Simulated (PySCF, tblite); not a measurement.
# C₅H₄Cl₂O: a rotation path, then NMR shifts on frames

Aim: move C₅H₄Cl₂O (`O=C1CC=C1C(Cl)Cl`) away from its starting geometry and see how NMR shifts follow the geometry.

The runs use tblite 0.8.0 and PySCF 2.14.0, with density-fitted response routines of our own; the level of theory stands in each step. All values are computed, except where a source is named. Atoms are numbered from 0 throughout.

## 1. Starting geometry

12 atoms, charge 0, multiplicity 1; geometry from: GFN2-xTB.

Bonds of the start (Å): O0–C1 1.19, C1–C2 1.54, C2–C3 1.51, C3–C4 1.35, C4–C5 1.48, C5–Cl6 1.80, C5–Cl7 1.78, C4–C1 1.49, C2–H8 1.09, C2–H9 1.09, C3–H10 1.07, C5–H11 1.09.

## 2. The rotation path with GFN2-xTB

What the job is given:

```
{"job": {"kind": "neb", "xc": "GFN2-xTB", "basis": "xTB", "atoms": [1, 4, 5, 6], "turn": 120}, "charge": 0, "multiplicity": 1}
O     -0.774104     2.098699     0.821404
C     -0.734811     1.008067     0.344736
C     -1.770507     0.032252    -0.253512
C     -0.577113    -0.876251    -0.430379
C      0.317819    -0.015017     0.087013
C      1.776948    -0.015304     0.308307
Cl     2.605351     0.553822    -1.180654
Cl     2.365188    -1.644874     0.720370
H     -2.533528    -0.310900     0.442932
H     -2.245317     0.375825    -1.170766
H     -0.498688    -1.871515    -0.826523
H      2.069961     0.664511     1.111045
```

Level: GFN2-xTB climbing-image nudged elastic band, gas phase.

Launch:

```
$ OMP_NUM_THREADS=1 python probes_run.py task.json out
```

The driver reads the jobs from task.json and runs them one after another.

Output:

```text
image   E - E0 / eV
  0      -0.0000
  1       0.0064
  2       0.0252
  3       0.0563
  4       0.0871
  5       0.0982
  6       0.0852
  7       0.0645
  8       0.0544
```

The final band, with the dihedral C1–C4–C5–Cl6:

```
image  dihedral (°)  energy (eV)  energy (kcal/mol)
    0           -92        0.000                0.0
    1           -74        0.006                0.1
    2           -55        0.025                0.6
    3           -36        0.056                1.3
    4           -16        0.087                2.0
    5             3        0.098                2.3
    6            22        0.085                2.0
    7            41        0.064                1.5
    8            60        0.054                1.3
```

## 3. Shielding tensors: image 0, PBE0/pcSseg-1

What the job is given:

```
{"job": {"kind": "nmr", "xc": "PBE0", "basis": "pcSseg-1", "pop": false}, "charge": 0, "multiplicity": 1}
O     -0.774100     2.098700     0.821400
C     -0.734800     1.008100     0.344700
C     -1.770500     0.032300    -0.253500
C     -0.577100    -0.876300    -0.430400
C      0.317800    -0.015000     0.087000
C      1.776900    -0.015300     0.308300
Cl     2.605400     0.553800    -1.180700
Cl     2.365200    -1.644900     0.720400
H     -2.533500    -0.310900     0.442900
H     -2.245300     0.375800    -1.170800
H     -0.498700    -1.871500    -0.826500
H      2.070000     0.664500     1.111000
```

Level: GIAO PBE0/pcSseg-1 NMR shielding, non-relativistic, gas phase.

Output:

```text
coarse grid: 12248 points
cycle   1  E = -1187.6254736353  dE =  1.410e+00  |g| = 8.104e-01  |ddm| = 3.511e+00
cycle   2  E = -1187.1755532386  dE =  4.499e-01  |g| = 1.708e+00  |ddm| = 2.980e+00
cycle   3  E = -1187.7589237518  dE = -5.834e-01  |g| = 1.722e-01  |ddm| = 2.272e+00
cycle   4  E = -1187.7644270934  dE = -5.503e-03  |g| = 8.438e-02  |ddm| = 2.179e-01
cycle   5  E = -1187.7657551431  dE = -1.328e-03  |g| = 3.080e-02  |ddm| = 9.491e-02
cycle   6  E = -1187.7659852214  dE = -2.301e-04  |g| = 7.773e-03  |ddm| = 3.640e-02
cycle   7  E = -1187.7659980371  dE = -1.282e-05  |g| = 2.621e-03  |ddm| = 8.048e-03
cycle   8  E = -1187.7659994253  dE = -1.388e-06  |g| = 7.639e-04  |ddm| = 2.707e-03
final grid: 112232 points
cycle   9  E = -1187.8235978998  dE = -1.463e-05  |g| = 1.292e-02  |ddm| = 3.107e-02
cycle  10  E = -1187.8234963738  dE =  1.015e-04  |g| = 2.610e-02  |ddm| = 3.385e-02
cycle  11  E = -1187.8236300654  dE = -1.337e-04  |g| = 1.851e-03  |ddm| = 2.456e-02
cycle  12  E = -1187.8236306500  dE = -5.846e-07  |g| = 5.282e-04  |ddm| = 1.928e-03
cycle  13  E = -1187.8236307111  dE = -6.116e-08  |g| = 1.404e-04  |ddm| = 6.589e-04
cycle  14  E = -1187.8236307153  dE = -4.182e-09  |g| = 4.631e-05  |ddm| = 1.668e-04
cycle  15  E = -1187.8236307158  dE = -4.720e-10  |g| = 1.633e-05  |ddm| = 5.442e-05
converged SCF energy = -1187.8236307158

GIAO shielding tensors (ppm)
atom      isotropic    diamagn.    paramagn.     s11        s22        s33       span
  0 O     -259.121     398.391    -657.512   -776.253   -324.517    323.408   1099.660
  1 C        1.113     245.965    -244.852    -86.671      5.734     84.277    170.948
  2 C      136.641     256.000    -119.358    112.083    143.654    154.187     42.104
  3 C       16.458     251.116    -234.658   -113.077     -5.083    167.535    280.612
  4 C       26.515     260.612    -234.097    -73.648     51.622    101.571    175.219
  5 C      113.812     237.995    -124.183     73.143    128.999    139.293     66.151
  6 Cl     608.236    1144.985    -536.748    331.256    496.310    997.141    665.885
  7 Cl     676.843    1145.251    -468.408    376.615    626.793   1027.121    650.507
  8 H       28.433      28.717      -0.284     25.707     26.727     32.865      7.158
  9 H       28.426      28.740      -0.314     25.907     26.730     32.641      6.735
 10 H       22.963      31.088      -8.125     16.526     24.120     28.245     11.719
 11 H       25.551      26.749      -1.197     20.946     24.792     30.915      9.969
```

It took 58 s on 1 thread of AMD EPYC, shared host; peak memory 0.87 GiB.

Shifts follow as δ = σ(reference) − σ, with reference shieldings (ppm) from runs at the same level and on the same kind of geometry: 1H TMS 31.72, 13C TMS 186.9, 17O H2O 336.1, 35Cl HCl 950. The references are single molecules in the gas phase, so shifts against H2O, NH3, PH3, H3PO4 or CFCl3 are not on the usual liquid scales and can be off by tens of ppm. Each atom is listed at this fixed geometry, with no averaging over motion; a spectrum would average atoms that exchange fast.

```
atoms                                   environment  σ (ppm)  δ (ppm)
   C1                        ketone carbonyl carbon      1.1    185.8
   C3                    β carbon of a C=C–C=O unit     16.5    170.5
   C4                    α carbon of a C=C–C=O unit     26.5    160.4
   C5                 allylic sp3 CH bonded to 2 Cl    113.8     73.1
   C2                       sp3 CH2 α to a carbonyl    136.6     50.3
  H10      hydrogen on a β carbon of a C=C–C=O unit    22.96     8.75
  H11  hydrogen on an allylic sp3 CH bonded to 2 Cl    25.55     6.17
   H9        hydrogen on an sp3 CH2 α to a carbonyl    28.43     3.29
   H8        hydrogen on an sp3 CH2 α to a carbonyl    28.43     3.28
   O0                                 ketone oxygen   -259.1    595.2
  Cl6                          chlorine bonded to C      608      342
  Cl7                          chlorine bonded to C      677      273
```

Ring of atoms C1, C2, C3, C4: NICS(0) 4.1, NICS(1) -2.5, NICS(1)zz 1.2 ppm (means of both faces).

Orbitals, density, ELF and potential are computed afterwards from the orbital file.

Frontier orbitals at PBE0/pcSseg-1, with the share of their density that lies nearest to each atom:

```
orbital  energy (eV)                                   lies on
   HOMO        -7.80   O0 54 %; C2, C4 about 12 % each; C1 8 %
   LUMO        -2.12  C3 34 %; C1, C4 about 15 % each; O0 13 %
```

ELF in a plane through or near 7 of the atoms.

Values, 10 rows by 14 columns:
```
0.00 0.00 0.00 0.00 0.00 0.00 0.00 0.00 0.00 0.00 0.00 0.00 0.00 0.00
0.00 0.00 0.00 0.00 0.00 0.00 0.00 0.09 0.12 0.05 0.00 0.00 0.00 0.00
0.00 0.00 0.00 0.00 0.00 0.00 0.46 0.87 0.87 0.83 0.16 0.00 0.00 0.00
0.00 0.00 0.00 0.15 0.72 0.14 0.05 0.64 0.80 0.46 0.02 0.00 0.00 0.00
0.00 0.00 0.01 0.37 0.88 0.59 0.62 0.90 0.18 0.85 0.24 0.04 0.00 0.00
0.00 0.02 0.15 0.34 0.65 0.72 0.22 0.75 0.59 0.39 0.78 0.26 0.02 0.00
0.00 0.23 0.81 0.87 0.77 0.15 0.23 0.51 0.55 0.42 0.17 0.06 0.00 0.00
0.00 0.03 0.46 0.75 0.75 0.22 0.35 1.00 0.97 0.08 0.00 0.00 0.00 0.00
0.00 0.00 0.00 0.04 0.04 0.00 0.01 0.31 0.16 0.00 0.00 0.00 0.00 0.00
0.00 0.00 0.00 0.00 0.00 0.00 0.00 0.00 0.00 0.00 0.00 0.00 0.00 0.00
```
The map spans 10.3 Å across and 9.6 Å up, centred on the molecule. Atoms in the plane (x, y in Å): O0 (0.9, 2.2), C1 (0.8, 1.0), C2 (1.8, -0.1), C3 (0.5, -1.0), C4 (-0.3, 0.0), C5 (-1.8, 0.2), H10 (0.4, -2.1).

On the surface of density 0.002 e/bohr³ the electrostatic potential runs from -1.38 V near O0 to 1.46 V near H10.

## 4. Shielding tensors: image 2, PBE0/pcSseg-1

What the job is given:

```
{"job": {"kind": "nmr", "xc": "PBE0", "basis": "pcSseg-1", "pop": false}, "charge": 0, "multiplicity": 1}
O     -0.663400     2.230200     0.342700
C     -0.684400     1.061300     0.118200
C     -1.773700     0.031000    -0.248800
C     -0.625400    -0.952000    -0.233800
C      0.314000    -0.045800     0.089000
C      1.769400    -0.064000     0.337100
Cl     2.570300     1.132400    -0.729700
Cl     2.455600    -1.678600     0.044000
H     -2.534100    -0.113200     0.517100
H     -2.248800     0.191700    -1.214700
H     -0.597900    -2.011100    -0.411300
H      2.019700     0.217300     1.364000
```

Method: GIAO PBE0/pcSseg-1 NMR shielding, non-relativistic, gas phase.

Output:

```text
coarse grid: 12248 points
cycle   1  E = -1187.6237375027  dE =  1.420e+00  |g| = 8.138e-01  |ddm| = 3.529e+00
cycle   2  E = -1187.1668369659  dE =  4.569e-01  |g| = 1.720e+00  |ddm| = 3.006e+00
cycle   3  E = -1187.7591826961  dE = -5.923e-01  |g| = 1.699e-01  |ddm| = 2.285e+00
cycle   4  E = -1187.7644988656  dE = -5.316e-03  |g| = 8.441e-02  |ddm| = 2.173e-01
cycle   5  E = -1187.7658306791  dE = -1.332e-03  |g| = 3.021e-02  |ddm| = 9.454e-02
cycle   6  E = -1187.7660513645  dE = -2.207e-04  |g| = 7.752e-03  |ddm| = 3.690e-02
cycle   7  E = -1187.7660640739  dE = -1.271e-05  |g| = 2.594e-03  |ddm| = 8.152e-03
cycle   8  E = -1187.7660654335  dE = -1.360e-06  |g| = 7.608e-04  |ddm| = 2.641e-03
final grid: 112232 points
cycle   9  E = -1187.8234455572  dE = -1.851e-05  |g| = 1.219e-02  |ddm| = 3.075e-02
cycle  10  E = -1187.8233579803  dE =  8.758e-05  |g| = 2.430e-02  |ddm| = 3.157e-02
cycle  11  E = -1187.8234741874  dE = -1.162e-04  |g| = 1.938e-03  |ddm| = 2.306e-02
cycle  12  E = -1187.8234748338  dE = -6.464e-07  |g| = 5.101e-04  |ddm| = 2.010e-03
cycle  13  E = -1187.8234748906  dE = -5.674e-08  |g| = 1.340e-04  |ddm| = 6.496e-04
cycle  14  E = -1187.8234748943  dE = -3.768e-09  |g| = 4.514e-05  |ddm| = 1.620e-04
cycle  15  E = -1187.8234748948  dE = -4.463e-10  |g| = 1.613e-05  |ddm| = 5.456e-05
converged SCF energy = -1187.8234748948

GIAO shielding tensors (ppm)
atom      isotropic    diamagn.    paramagn.     s11        s22        s33       span
  0 O     -269.632     398.000    -667.632   -804.595   -330.176    325.875   1130.469
  1 C        0.608     245.918    -245.311    -86.710      3.456     85.077    171.787
  2 C      138.172     256.253    -118.082    116.100    145.137    153.279     37.179
  3 C       20.348     250.674    -230.326   -103.106     -0.908    165.059    268.165
  4 C       28.054     261.581    -233.527    -61.769     51.653     94.276    156.045
  5 C      110.462     237.474    -127.012     68.458    126.600    136.327     67.869
  6 Cl     643.238    1145.070    -501.833    348.382    568.507   1012.825    664.444
  7 Cl     703.281    1145.321    -442.040    422.571    651.385   1035.887    613.315
  8 H       28.537      28.849      -0.311     25.890     26.768     32.954      7.064
  9 H       28.490      28.801      -0.311     25.996     26.690     32.784      6.788
 10 H       23.261      31.172      -7.910     17.416     23.983     28.384     10.968
 11 H       25.359      26.268      -0.909     20.853     25.214     30.010      9.158
```

Run time: 44 s. Hardware: 1 thread of AMD EPYC, shared host; peak memory 0.87 GiB.

Key values: δ C1 186.3, C3 166.6, C4 158.9, C5 76.5, H10 8.46, H11 6.36 ppm.

(Part 1 of 2 ends here.)
